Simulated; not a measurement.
This script for the program, Python API starts 6 runs on C2H6AlN, SMILES CC#[N+][AlH3-]. What input does the engine get in each?

The script, `field.py`:
```python
# -*- coding: utf-8 -*-
"""Dipole of C2H6AlN in the field of point charges."""

import warnings

import dft as az
import numpy as np

BASIS_SET = "def2-SVPD"
FUNCTIONAL = "hf"


def main():
    warnings.simplefilter("ignore", az.DeckWarning)

    geometry_ang = [
        ("C", (-0.982, 1.5312, -1.224)),
        ("C", (-0.3697, 0.5452, -0.436)),
        ("N", (0.1269, -0.2635, 0.1843)),
        ("Al", (1.0821, -1.5666, 1.2166)),
        ("H", (-1.5225, 2.2998, -0.5806)),
        ("H", (-1.7916, 1.1175, -1.8903)),
        ("H", (-0.2527, 2.1016, -1.8587)),
        ("H", (0.6328, -3.0047, 0.6725)),
        ("H", (0.5667, -1.4147, 2.7891)),
        ("H", (2.593, -1.3969, 1.1301)),
    ]
    molecule = az.Crystal.molecule()
    for symbol, xyz in geometry_ang:
        molecule = molecule.atom(symbol, xyz)

    setup = molecule.calculation().basis(gaussian=BASIS_SET).functional(FUNCTIONAL).forces()
    # charges +q and -q at -R and +R make a nearly even field 2 k q / R^2 at the centre
    centre = np.mean([site.position_ang for site in molecule.cartesian_sites], axis=0)
    field = 2 * 14.399645 * 3.0 / 30.0 ** 2


    def dipole(axis, sign):
        arm = 30.0 * np.eye(3)[axis]
        pair = [{"charge": sign * 3.0, "position_ang": (centre - arm).tolist()}, {"charge": -sign * 3.0, "position_ang": (centre + arm).tolist()}]
        deck = setup.input().set(az.key.basis.gaussian.point_charges, pair)
        return np.array(az.Session.from_dict(deck).plan().execute().report["charge_distribution"]["dipole_moment_e_ang"])


    print(f"field {field:.4f} V/A")
    alpha = np.array([(dipole(axis, 1) - dipole(axis, -1)) / (2 * field) * 14.399645 for axis in range(3)])
    print("polarisability tensor (A^3)")
    print(np.array2string(alpha, precision=3, suppress_small=True))
    print(f"mean {np.trace(alpha) / 3:.3f} A^3 = {np.trace(alpha) / 3 / 0.14818471:.2f} bohr^3")


if __name__ == "__main__":
    main()
```

Run 1:
```yaml
crystal:
  periodic: [false, false, false]
  atoms:
    - { symbol: C, position_ang: [-0.982, 1.5312, -1.224] }
    - { symbol: C, position_ang: [-0.3697, 0.5452, -0.436] }
    - { symbol: "N", position_ang: [0.1269, -0.2635, 0.1843] }
    - { symbol: Al, position_ang: [1.0821, -1.5666, 1.2166] }
    - { symbol: H, position_ang: [-1.5225, 2.2998, -0.5806] }
    - { symbol: H, position_ang: [-1.7916, 1.1175, -1.8903] }
    - { symbol: H, position_ang: [-0.2527, 2.1016, -1.8587] }
    - { symbol: H, position_ang: [0.6328, -3.0047, 0.6725] }
    - { symbol: H, position_ang: [0.5667, -1.4147, 2.7891] }
    - { symbol: H, position_ang: [2.593, -1.3969, 1.1301] }
basis:
  gaussian:
    orbitals: def2-SVPD
    point_charges:
      - { charge: 3.0, position_ang: [-29.9917, -0.005110000000000015, 0.00029999999999996696] }
      - { charge: -3.0, position_ang: [30.0083, -0.005110000000000015, 0.00029999999999996696] }
hamiltonian:
  xc: hf
output:
  forces: true
```

Run 2, against run 1:
```diff
-      - { charge: 3.0, position_ang: [-29.9917, -0.005110000000000015, 0.00029999999999996696] }
-      - { charge: -3.0, position_ang: [30.0083, -0.005110000000000015, 0.00029999999999996696] }
+      - { charge: -3.0, position_ang: [-29.9917, -0.005110000000000015, 0.00029999999999996696] }
+      - { charge: 3.0, position_ang: [30.0083, -0.005110000000000015, 0.00029999999999996696] }
```

Run 3, against run 1:
```diff
-      - { charge: 3.0, position_ang: [-29.9917, -0.005110000000000015, 0.00029999999999996696] }
-      - { charge: -3.0, position_ang: [30.0083, -0.005110000000000015, 0.00029999999999996696] }
+      - { charge: 3.0, position_ang: [0.00830000000000002, -30.00511, 0.00029999999999996696] }
+      - { charge: -3.0, position_ang: [0.00830000000000002, 29.99489, 0.00029999999999996696] }
```

Run 4, against run 1:
```diff
-      - { charge: 3.0, position_ang: [-29.9917, -0.005110000000000015, 0.00029999999999996696] }
-      - { charge: -3.0, position_ang: [30.0083, -0.005110000000000015, 0.00029999999999996696] }
+      - { charge: -3.0, position_ang: [0.00830000000000002, -30.00511, 0.00029999999999996696] }
+      - { charge: 3.0, position_ang: [0.00830000000000002, 29.99489, 0.00029999999999996696] }
```

Run 5, against run 1:
```diff
-      - { charge: 3.0, position_ang: [-29.9917, -0.005110000000000015, 0.00029999999999996696] }
-      - { charge: -3.0, position_ang: [30.0083, -0.005110000000000015, 0.00029999999999996696] }
+      - { charge: 3.0, position_ang: [0.00830000000000002, -0.005110000000000015, -29.9997] }
+      - { charge: -3.0, position_ang: [0.00830000000000002, -0.005110000000000015, 30.0003] }
```

Run 6, against run 1:
```diff
-      - { charge: 3.0, position_ang: [-29.9917, -0.005110000000000015, 0.00029999999999996696] }
-      - { charge: -3.0, position_ang: [30.0083, -0.005110000000000015, 0.00029999999999996696] }
+      - { charge: -3.0, position_ang: [0.00830000000000002, -0.005110000000000015, -29.9997] }
+      - { charge: 3.0, position_ang: [0.00830000000000002, -0.005110000000000015, 30.0003] }
```

```console
$ python field.py
field 0.0960 V/A
polarisability tensor (A^3)
[[ 8.44  -1.242  0.923]
 [-1.243  9.766 -1.46 ]
 [ 0.918 -1.468  9.074]]
mean 9.094 A^3 = 61.37 bohr^3
```

The geometry is a force-field or estimated start, not a minimum of this method, and the basis set is short of its limit. The field of two point charges is only nearly even. Run time: 20 s on 1 thread of Intel(R) Xeon(R) Platinum 8488C (Sapphire Rapids), with other jobs on the host, peak memory 0.33 GiB.

(A comment or docstring line of the script was reworded after the run, the code is as it ran; lines on the test bed's own set-up are left out of the output.)
